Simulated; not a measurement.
# LuSb (CsCl type): how the settings move a single-point run

Aim: see which settings change the result for LuSb (CsCl type), by how much, and at what cost.

Method: reference: DFT, PBEsol, all-electron LAPW, scalar-relativistic.

1 further run of the same task is left out (it didn't finish). Runs told in other sessions of the task aren't counted.

## (1) The structure to begin with

It takes space group Pm-3m (No. 221, cubic). The conventional cell has a = 3.616 Å, b = 3.616 Å, c = 3.616 Å, α = 90.00°, β = 90.00°, γ = 90.00°. Lu (site symmetry m-3m) is surrounded by 8 Sb at 3.13 Å. Around Sb (site symmetry m-3m) lie 8 Lu at 3.13 Å.

As a file:

```cif
data_structure
_symmetry_space_group_name_H-M 'P 1'
_symmetry_Int_Tables_number 1
_cell_length_a 3.6163
_cell_length_b 3.6163
_cell_length_c 3.6163
_cell_angle_alpha 90.000
_cell_angle_beta 90.000
_cell_angle_gamma 90.000
_cell_volume 47.29
loop_
_atom_site_label
_atom_site_type_symbol
_atom_site_fract_x
_atom_site_fract_y
_atom_site_fract_z
_atom_site_occupancy
Lu1 Lu 0.00000 0.00000 0.00000 1
Sb1 Sb 0.50000 0.50000 0.50000 1
```

## (2) Baseline

input.yaml reads:

```yaml
crystal:
  lattice:
    - [3.6162967121, 0.0, 0.0]
    - [0.0, 3.6162967121, 0.0]
    - [0.0, 0.0, 3.6162967121]
  atoms:
    - { symbol: Lu, position: [0.0, 0.0, 0.0] }
    - { symbol: Sb, position: [0.5, 0.5, 0.5] }
kpoints:
  mp_grid: { grid: [11, 11, 11] }
scf:
  occupations: { method: fermi_dirac, width: 0.05 }
hamiltonian:
  xc: pbesol
  pseudopotentials: { kind: all_electron, lapw: { basis_error: 0.001 } }
output:
  forces: true
  stress: true
  eigenvalues: true
  populations: true
```

Command:

```console
$ dft run input.yaml --threads 1 --pin off --max-ram 2048MiB --backend cpu --events-out ev --progress --plain --runs-dir out
```

Excerpt of the output:

```text
[...]
Basis set: ecut = 204.07589855643505 eV, 305 PW (Γ), exchange–correlation at level 2
[...]
k-points: 56 of 1331
[...]
SCF iter   1: F=—  HF=-572415.488607 eV  |F-HF|=—  |Δ(HF+E_count)|=         —  Δρ=1.72e-2  dr2=3.10e-1  ethr=5.34e-4  ⟨swp⟩=2.5  Hψ=12227  notcnv=0
preconditioner: auto → Kerker (q_TF=auto, 2.823 Å⁻¹)  [metal: Δε(μ)=0.039 eV  Ē_g=18.126 eV  σ=0.050 eV  W_gap=0.19  n_scr=18 (ndim 8)  ℏωp=33.3 eV  f_vac=0.000  D(μ)=1.18/eV (n_scr^D=6)]
SCF iter   2: F=—  HF=-572415.389555 eV  |F-HF|=—  |Δ(HF+E_count)|=   9.91e-2  Δρ=9.89e-3  dr2=1.08e-1  ethr=5.34e-4  ⟨swp⟩=2.0  Hψ=6216  notcnv=0
[...]
SCF iter   9: F=—  HF=-572415.335139 eV  |F-HF|=—  |Δ(HF+E_count)|=   5.90e-7  Δρ=2.21e-5  dr2=2.49e-7  ethr=5.01e-9  ⟨swp⟩=2.0  Hψ=5910  notcnv=0
SCF iter  10: F=-572415.335139 eV  HF=-572415.335139 eV  |F-HF|=7.22e-9  |Δ(HF+E_count)|=   4.04e-8  Δρ=6.09e-6  dr2=1.99e-8  ethr=4.29e-10  ⟨swp⟩=2.0  Hψ=5910  notcnv=0
[...]
SCF converged after 10 iterations
Free energy (F): -572415.335139 eV
[...]
E sigma→0 (E₀):  -572415.328279 eV
[...]
Fermi energy:    17.977296 eV
[...]
  P = ⅓ Tr σ = 4.1680 GPa (41.680 kbar)
[...]
```

Run time: 26 s. Hardware: 1 thread of Arm Neoverse V1, shared host; peak memory 0.38 GiB.

## (3) Changing settings: occupations.width 0.01, dr2_threshold 1.0e-06

input.yaml: that of step 2 with these lines changed.

```diff
@@ -11,3 +11,4 @@
 scf:
-  occupations: { method: fermi_dirac, width: 0.05 }
+  occupations: { method: fermi_dirac, width: 0.01 }
+  convergence: { dr2_threshold: 1.0e-06 }
 hamiltonian:
```

Command:

```console
$ dft run input.yaml --threads 1 --pin off --max-ram 2048MiB --backend cpu --events-out ev --progress --plain --runs-dir out
```

What it wrote:

```text
Warning: scf.convergence.dr2_threshold = 1e-6 eV is looser than this run's default, which is 1e-7 eV or tighter. The error in the forces grows as the threshold's square root, so leave the key out unless less accurate forces are enough
Warning: output.stress: scf.convergence.dr2_threshold = 1e-6 eV is looser than the 1e-7 eV advised for a printed stress on datasets or a basis made for the crystal, by an estimate of what a threshold leaves in their stress. Set scf.convergence.dr2_threshold to 1e-7 eV or tighter
Lu: projections on atomic orbitals take those of the free atom 1s2 2s2 2p6 3s2 3p6 3d10 4s2 4p6 4d10 4f14 5s2 5p6 5d1 6s2, of charge +0.00 (hamiltonian.pseudopotentials.projection_atoms)
Sb: projections on atomic orbitals take those of the free atom 1s2 2s2 2p6 3s2 3p6 3d10 4s2 4p6 4d10 5s2 5p3, of charge +0.00 (hamiltonian.pseudopotentials.projection_atoms)
LAPW: plane waves up to 7.319 Å⁻¹, error target 1.0e-3 eV per atom; small_component_spin mean_spin; Sb in spheres of 1.522 Å, 23 of its electrons in bands, Dirac shells []; Lu in spheres of 1.610 Å, 35 of its electrons in bands, Dirac shells []
Engine: dft
Pseudopotentials: kind: all_electron
Pseudopotential: Lu, LAPW, valence charge 35, Koelling and Harmon's equation, gaussian nucleus
Pseudopotential: Sb, LAPW, valence charge 23, Koelling and Harmon's equation, gaussian nucleus
Functional definition: PBEsol
  exchange = pbesol_x
  correlation = pbesol_c
Crystal: 2 atoms, lattice volume = 47.292 Å³
Basis set: ecut = 204.07589855643505 eV, 305 PW (Γ), exchange–correlation at level 2
Bands: 35, of which v1, the nominal top of the filled ones, is band 29 counted from 1 (28 counted from 0)
Symmetry: 48 space group operations
Space group: Pm-3m (ITA 221), of the structure as read, at distance tolerance 3.6e-5 Å
k-points: 56 of 1331
Non-local potential: Lu, projectors of the file, none
Non-local potential: Sb, projectors of the file, none
Initial density: superposition of atomic densities (chi_scale 0.1, normalization cell, long waves kept (reshape's long-wave potential 0.00 eV rms))
Initial wavefunctions: plane waves of lowest kinetic energy (no species holds an atomic orbital)
Functional: x = pbesol(κ = 0.804, μ = 0.12345679012345678), c = pbesol(β = 0.046)
iter 1 solved again at ethr=5.45e-4 eV; its pass at ethr=1.00e-1 eV (dr2=3.16e-1 eV) is discarded
SCF iter   1: F=—  HF=-572415.483802 eV  |F-HF|=—  |Δ(HF+E_count)|=         —  Δρ=1.74e-2  dr2=3.16e-1  ethr=5.45e-4  ⟨swp⟩=2.5  Hψ=12225  notcnv=0
preconditioner: auto → Kerker (q_TF=auto, 2.823 Å⁻¹)  [metal: Δε(μ)=0.039 eV  Ē_g=18.126 eV  σ=0.010 eV  W_gap=0.48  n_scr=18 (ndim 8)  ℏωp=33.3 eV  f_vac=0.000  D(μ)=1.82/eV (n_scr^D=18)]
SCF iter   2: F=—  HF=-572415.383230 eV  |F-HF|=—  |Δ(HF+E_count)|=   1.01e-1  Δρ=9.92e-3  dr2=1.09e-1  ethr=5.45e-4  ⟨swp⟩=2.0  Hψ=6217  notcnv=0
SCF iter   3: F=—  HF=-572415.357577 eV  |F-HF|=—  |Δ(HF+E_count)|=   2.57e-2  Δρ=8.94e-3  dr2=9.51e-2  ethr=1.88e-4  ⟨swp⟩=2.0  Hψ=6177  notcnv=0
SCF iter   4: F=—  HF=-572415.330930 eV  |F-HF|=—  |Δ(HF+E_count)|=   2.66e-2  Δρ=4.28e-3  dr2=2.38e-2  ethr=1.64e-4  ⟨swp⟩=2.0  Hψ=5948  notcnv=0
SCF iter   5: F=—  HF=-572415.330530 eV  |F-HF|=—  |Δ(HF+E_count)|=   4.00e-4  Δρ=1.69e-3  dr2=3.94e-3  ethr=4.10e-5  ⟨swp⟩=2.0  Hψ=6040  notcnv=0
iter 6 solved again at ethr=3.90e-7 eV; its pass at ethr=6.79e-6 eV (dr2=2.26e-4 eV) is discarded
SCF iter   6: F=—  HF=-572415.328913 eV  |F-HF|=—  |Δ(HF+E_count)|=   1.62e-3  Δρ=7.18e-4  dr2=2.26e-4  ethr=3.90e-7  ⟨swp⟩=2.0  Hψ=10090  notcnv=0
SCF iter   7: F=—  HF=-572415.328920 eV  |F-HF|=—  |Δ(HF+E_count)|=   6.48e-6  Δρ=3.13e-4  dr2=6.31e-5  ethr=3.90e-7  ⟨swp⟩=2.0  Hψ=5886  notcnv=0
SCF iter   8: F=—  HF=-572415.328918 eV  |F-HF|=—  |Δ(HF+E_count)|=   2.01e-6  Δρ=5.74e-5  dr2=1.97e-6  ethr=1.09e-7  ⟨swp⟩=2.0  Hψ=5886  notcnv=0
SCF iter   9: F=-572415.328918 eV  HF=-572415.328918 eV  |F-HF|=1.93e-8  |Δ(HF+E_count)|=   1.72e-7  Δρ=1.98e-5  dr2=1.91e-7  ethr=3.39e-9  ⟨swp⟩=2.0  Hψ=5886  notcnv=0
SCF 1 converged in 9 iterations: F = -572415.328918 eV  dr2 = 1.91e-7
SCF converged after 9 iterations
Free energy (F): -572415.328918 eV
Harris-Foulkes:  -572415.328918 eV  (|F-HF|=1.93e-8)
Internal energy: -572415.328467 eV  (E = F + TS)
E sigma→0 (E₀):  -572415.328692 eV
Entropy (-TS):   -0.000451 eV (-0.225 meV/atom)
Fermi energy:    17.991102 eV
--- Per-component energies (eV) ---
  E_band       = -2362.955057
  E_kinetic    = 625117.563953
  E_xc         = -12656.405452
  E_electrostatic = -1184876.486968  (all electrons and nuclei)
  E_smearing   = -0.000451  (= −TS)
  E_closure    = 0.000000  (closes the sum)
  E_atoms      = -572404.479840  (free atoms, spherical and without spin; not in F)
  Σ components = -572415.328918   (vs F -572415.328918, Δ=0.00e0)
  Basis errors (estimates in eV, not in F): energy 2.6e-4 per atom: plane waves 2.2e-4 (1.2e-4 summed), levels above the bands 5.7e-287, relativity 2.4e-8, radial functions 3.2e-5, core shells 1.6e-7; eigenvalues (radial functions only) 1.2e-6; not estimated: angular momenta, meshes, grids; target (lapw.basis_error) 1.0e-3; muffin-tin radii Sb 1.522 Å, Lu 1.610 Å
--- Forces (eV/Å), atoms counted from 1 ---
  atom   1  Lu    -0.00000000     0.00000000     0.00000000
  atom   2  Sb    -0.00000000     0.00000000     0.00000000
  max |Σ_I F_I| component: 8.87e-31 eV/Å
--- Stress (GPa, compression-positive) ---
        4.223318       0.000000       0.000000
        0.000000       4.223318       0.000000
        0.000000       0.000000       4.223318
  P = ⅓ Tr σ = 4.2233 GPa (42.233 kbar)
--- Band table (eV; the first three rows and the last of 56) ---
  k-point 0: bands = ["-169.0875", "-169.0875", "-169.0808", "-169.0808", "-169.0808", "-125.5079", "-78.5369", "-78.5369", "-78.5369", "-38.4836", "-10.4908", "-10.4908", "-10.4743", "-10.4743", "-10.4743", "-9.1204", "-9.1204", "-9.1204", "6.3139", "12.7095", "12.7095", "12.7095", "12.7179", "12.7179", "12.7179", "12.7407", "17.1735", "17.1735", "18.4750", "18.4750", "18.4750", "21.3349", "21.8737", "21.8737", "21.8737"]
  k-point 1: bands = ["-169.0875", "-169.0875", "-169.0808", "-169.0808", "-169.0808", "-125.5079", "-78.5369", "-78.5369", "-78.5369", "-38.4832", "-10.4906", "-10.4882", "-10.4769", "-10.4769", "-10.4742", "-9.1358", "-9.1167", "-9.1167", "6.4169", "12.7049", "12.7118", "12.7118", "12.7162", "12.7194", "12.7194", "12.7402", "16.5377", "17.2286", "18.3488", "18.3488", "18.6017", "21.8904", "22.0044", "22.0430", "22.0430"]
  k-point 2: bands = ["-169.0875", "-169.0875", "-169.0808", "-169.0808", "-169.0808", "-125.5079", "-78.5369", "-78.5369", "-78.5369", "-38.4820", "-10.4903", "-10.4837", "-10.4837", "-10.4814", "-10.4739", "-9.1770", "-9.1071", "-9.1071", "6.7166", "12.6917", "12.7119", "12.7163", "12.7163", "12.7251", "12.7251", "12.7389", "15.2150", "17.3853", "18.0464", "18.0464", "19.1335", "21.9358", "22.4998", "22.4998", "23.1843"]
  k-point 55: bands = ["-169.0875", "-169.0875", "-169.0808", "-169.0808", "-169.0808", "-125.5079", "-78.5371", "-78.5371", "-78.5371", "-38.4678", "-10.5383", "-10.5383", "-10.5348", "-10.4345", "-10.4345", "-9.2078", "-9.2028", "-9.2028", "10.3024", "12.7158", "12.7170", "12.7170", "12.7428", "12.7428", "12.7474", "12.8158", "13.6858", "13.6858", "13.9662", "20.1969", "20.5409", "20.5409", "23.9677", "23.9677", "24.0045"]
--- Löwdin populations: 2 sites ---
  site symbol       q [e]
     0     Lu     70.8776
     1     Sb     51.0571
  spilling = 0.000535 (of n_electrons = 122.000000)
```

Wall time 24 s (1 thread of Arm Neoverse V1, shared host); peak memory 0.38 GiB.

Changing the smearing and convergence setting hardly moves the energy: -0.2 meV/atom. Cost: 9 SCF cycles against 10.

## (4) Changing settings: mixing.algorithm msr1, mixing.beta 0.2, scf.algorithm direct_min, dispersion d3bj

input.yaml: that of step 2 with these lines changed.

```diff
@@ -12,2 +12,4 @@
   occupations: { method: fermi_dirac, width: 0.05 }
+  mixing: { algorithm: msr1, beta: 0.2 }
+  algorithm: direct_min
 hamiltonian:
@@ -15,2 +17,3 @@
   pseudopotentials: { kind: all_electron, lapw: { basis_error: 0.001 } }
+  dispersion: d3bj
 output:
```

Command:

```console
$ dft run input.yaml --threads 1 --pin off --max-ram 2048MiB --backend cpu --events-out ev --progress --plain --runs-dir out
```

What it wrote:

```text
Lu: projections on atomic orbitals take those of the free atom 1s2 2s2 2p6 3s2 3p6 3d10 4s2 4p6 4d10 4f14 5s2 5p6 5d1 6s2, of charge +0.00 (hamiltonian.pseudopotentials.projection_atoms)
Sb: projections on atomic orbitals take those of the free atom 1s2 2s2 2p6 3s2 3p6 3d10 4s2 4p6 4d10 5s2 5p3, of charge +0.00 (hamiltonian.pseudopotentials.projection_atoms)
LAPW: plane waves up to 7.319 Å⁻¹, error target 1.0e-3 eV per atom; small_component_spin mean_spin; Sb in spheres of 1.522 Å, 23 of its electrons in bands, Dirac shells []; Lu in spheres of 1.610 Å, 35 of its electrons in bands, Dirac shells []
[... 7 set-up lines as earlier in the session ...]
Crystal: 2 atoms, lattice volume = 47.292 Å³
Basis set: ecut = 204.07589855643505 eV, 305 PW (Γ), exchange–correlation at level 2
Bands: 35, of which v1, the nominal top of the filled ones, is band 29 counted from 1 (28 counted from 0)
[... 2 set-up lines as earlier in the session ...]
k-points: 56 of 1331
[... 5 set-up lines as earlier in the session ...]
iter 1 solved again at ethr=5.34e-4 eV; its pass at ethr=1.00e-1 eV (dr2=3.10e-1 eV) is discarded
SCF iter   1: F=—  HF=-572416.563265 eV  |F-HF|=—  |Δ(HF+E_count)|=         —  Δρ=1.72e-2  dr2=3.10e-1  ethr=5.34e-4  ⟨swp⟩=2.5  Hψ=12227  notcnv=0
preconditioner: auto → Kerker (q_TF=auto, 2.823 Å⁻¹)  [metal: Δε(μ)=0.039 eV  Ē_g=18.126 eV  σ=0.050 eV  W_gap=0.19  n_scr=18 (ndim 8)  ℏωp=33.3 eV  f_vac=0.000  D(μ)=1.18/eV (n_scr^D=6)]
iter 2 solved again at ethr=5.56e-6 eV; its pass at ethr=5.34e-4 eV (dr2=3.23e-3 eV) is discarded
SCF iter   2: F=—  HF=-572416.614590 eV  |F-HF|=—  |Δ(HF+E_count)|=   5.13e-2  Δρ=2.35e-3  dr2=3.22e-3  ethr=5.56e-6  ⟨swp⟩=2.1  Hψ=10291  notcnv=0
SCF iter   3: F=—  HF=-572416.424648 eV  |F-HF|=—  |Δ(HF+E_count)|=   1.90e-1  Δρ=1.49e-3  dr2=2.62e-3  ethr=5.56e-6  ⟨swp⟩=3.0  Hψ=6728  notcnv=0
SCF iter   4: F=—  HF=-572416.409832 eV  |F-HF|=—  |Δ(HF+E_count)|=   1.48e-2  Δρ=6.37e-5  dr2=4.52e-6  ethr=4.51e-6  ⟨swp⟩=2.3  Hψ=5937  notcnv=0
SCF iter   5: F=—  HF=-572416.409797 eV  |F-HF|=—  |Δ(HF+E_count)|=   3.46e-5  Δρ=1.65e-6  dr2=1.94e-9  ethr=7.79e-9  ⟨swp⟩=3.0  Hψ=6397  notcnv=0
SCF iter   6: F=—  HF=-572416.409797 eV  |F-HF|=—  |Δ(HF+E_count)|=   4.00e-7  Δρ=5.25e-6  dr2=3.14e-8  ethr=5.52e-12 (applied; sched 3.35e-12)  ⟨swp⟩=4.0  Hψ=8312  notcnv=0
SCF iter   7: F=-572416.409797 eV  HF=-572416.409797 eV  |F-HF|=1.34e-8  |Δ(HF+E_count)|=   9.55e-8  Δρ=2.84e-6  dr2=9.43e-9  ethr=4.96e-12 (applied; sched 3.35e-12)  ⟨swp⟩=3.0  Hψ=7308  notcnv=0
SCF 1 converged in 7 iterations: F = -572416.409797 eV  dr2 = 9.43e-9
SCF converged after 7 iterations
Stability not checked: this state was not tested for a lower state beside it, because a direct minimisation reached the state, and no test of it is asked (direct_minimisation; see scf.lower_state_search)
Free energy (F): -572416.409797 eV
Harris-Foulkes:  -572416.409797 eV  (|F-HF|=1.34e-8)
Internal energy: -572416.396075 eV  (E = F + TS)
E sigma→0 (E₀):  -572416.402936 eV
Entropy (-TS):   -0.013722 eV (-6.861 meV/atom)
Fermi energy:    17.977271 eV
--- Per-component energies (eV) ---
  E_band       = -2362.833201
  E_kinetic    = 625117.462727
  E_xc         = -12656.407789
  E_electrostatic = -1184876.376355  (all electrons and nuclei)
  E_disp       = -1.074657  (pairwise vdW)
  E_smearing   = -0.013722  (= −TS)
  E_closure    = 0.000000  (closes the sum)
  E_atoms      = -572404.479840  (free atoms, spherical and without spin; not in F)
  Σ components = -572416.409797   (vs F -572416.409797, Δ=0.00e0)
  Basis errors (estimates in eV, not in F): energy 2.6e-4 per atom: plane waves 2.3e-4 (1.2e-4 summed), levels above the bands 6.6e-59, relativity 2.4e-8, radial functions 3.2e-5, core shells 1.6e-7; eigenvalues (radial functions only) 1.2e-6; not estimated: angular momenta, meshes, grids; target (lapw.basis_error) 1.0e-3; muffin-tin radii Sb 1.522 Å, Lu 1.610 Å
--- Forces (eV/Å), atoms counted from 1 ---
  atom   1  Lu    -0.00000000     0.00000000     0.00000000
  atom   2  Sb     0.00000000     0.00000000     0.00000000
  max |Σ_I F_I| component: 2.01e-30 eV/Å
--- Stress (GPa, compression-positive) ---
        0.388299      -0.000000       0.000000
       -0.000000       0.388299       0.000000
        0.000000       0.000000       0.388299
  P = ⅓ Tr σ = 0.3883 GPa (3.883 kbar)
--- Band table (eV; the first three rows and the last of 56) ---
  k-point 0: bands = ["-169.0847", "-169.0847", "-169.0782", "-169.0782", "-169.0782", "-125.5066", "-78.5355", "-78.5355", "-78.5355", "-38.4806", "-10.4894", "-10.4894", "-10.4729", "-10.4729", "-10.4729", "-9.1177", "-9.1177", "-9.1177", "6.3143", "12.7123", "12.7123", "12.7123", "12.7206", "12.7206", "12.7206", "12.7433", "17.1741", "17.1741", "18.4754", "18.4754", "18.4754", "21.3358", "21.8752", "21.8752", "21.8752"]
  k-point 1: bands = ["-169.0847", "-169.0847", "-169.0782", "-169.0782", "-169.0782", "-125.5066", "-78.5355", "-78.5355", "-78.5355", "-38.4802", "-10.4892", "-10.4868", "-10.4755", "-10.4755", "-10.4728", "-9.1332", "-9.1141", "-9.1141", "6.4173", "12.7076", "12.7145", "12.7145", "12.7189", "12.7221", "12.7221", "12.7428", "16.5382", "17.2292", "18.3493", "18.3493", "18.6023", "21.8919", "22.0052", "22.0444", "22.0444"]
  k-point 2: bands = ["-169.0847", "-169.0847", "-169.0782", "-169.0782", "-169.0782", "-125.5066", "-78.5356", "-78.5355", "-78.5355", "-38.4790", "-10.4889", "-10.4823", "-10.4823", "-10.4800", "-10.4725", "-9.1744", "-9.1045", "-9.1045", "6.7170", "12.6945", "12.7146", "12.7190", "12.7190", "12.7278", "12.7278", "12.7415", "15.2154", "17.3860", "18.0469", "18.0469", "19.1342", "21.9373", "22.5011", "22.5011", "23.1851"]
  k-point 55: bands = ["-169.0847", "-169.0847", "-169.0782", "-169.0782", "-169.0782", "-125.5066", "-78.5357", "-78.5357", "-78.5357", "-38.4648", "-10.5369", "-10.5369", "-10.5333", "-10.4331", "-10.4331", "-9.2052", "-9.2002", "-9.2002", "10.3031", "12.7186", "12.7198", "12.7198", "12.7455", "12.7455", "12.7501", "12.8183", "13.6862", "13.6862", "13.9667", "20.1974", "20.5414", "20.5414", "23.9692", "23.9692", "24.0054"]
--- Löwdin populations: 2 sites ---
  site symbol       q [e]
     0     Lu     70.8766
     1     Sb     51.0587
  spilling = 0.000530 (of n_electrons = 122.000000)
```

Run time: 56 s. Hardware: 1 thread of Arm Neoverse V1, shared host; peak memory 0.54 GiB.

The energy moves by -537.3 meV/atom, nearly all of it the dispersion term itself (-537.3 meV/atom); that offset belongs to the model and is no gain or loss of stability; the pressure goes from 4.2 to 0.4 GPa.

## (5) All runs together

| run | ending | energy change | pressure (GPa) | gap (eV) | force (eV/Å) | cycles | time |
| --- | --- | --- | --- | --- | --- | --- | --- |
| reference | converged | 0 | 4.2 | 0.00 | 0.00 | 10 | 26 s |
| 1: occupations.width 0.01, dr2_threshold 1.0e-06 | converged | -0.2 meV/atom (σ→0) | 4.2 | 0.00 | 0.00 | 9 | 24 s |
| 2: mixing.algorithm msr1, mixing.beta 0.2, scf.algorithm direct_min, dispersion d3bj | converged | -537.3 meV/atom (offset of the dispersion model) | 0.4 | 0.00 | 0.00 | 7 | 56 s |

Residual by cycle in the longest SCF loop of each run; runs are numbered as in the table. The quantity is the density residual dr2, in eV.

```
cycle  reference    run 1    run 2
    1       0.31    0.316     0.31
    2      0.108    0.109  0.00322
    3     0.0948   0.0951  0.00262
    4      0.025   0.0238   4.5e-6
    5    0.00395  0.00394   1.9e-9
    6     2.2e-4   2.3e-4   3.1e-8
    7     6.9e-5   6.3e-5   9.4e-9
    8     2.9e-6   2.0e-6        -
    9     2.5e-7   1.9e-7        -
   10     2.0e-8        -        -
```

«occupations.width 0.01, dr2_threshold 1.0e-06» moves the energy by -0.2 meV/atom. The pressure spans 0.4 to 4.2 GPa over the reference and the converged variants. Of the variants the dearest is «mixing.algorithm msr1, mixing.beta 0.2, scf.algorithm direct_min, dispersion d3bj» (56 s), the cheapest «occupations.width 0.01, dr2_threshold 1.0e-06» (24 s), on a shared host.
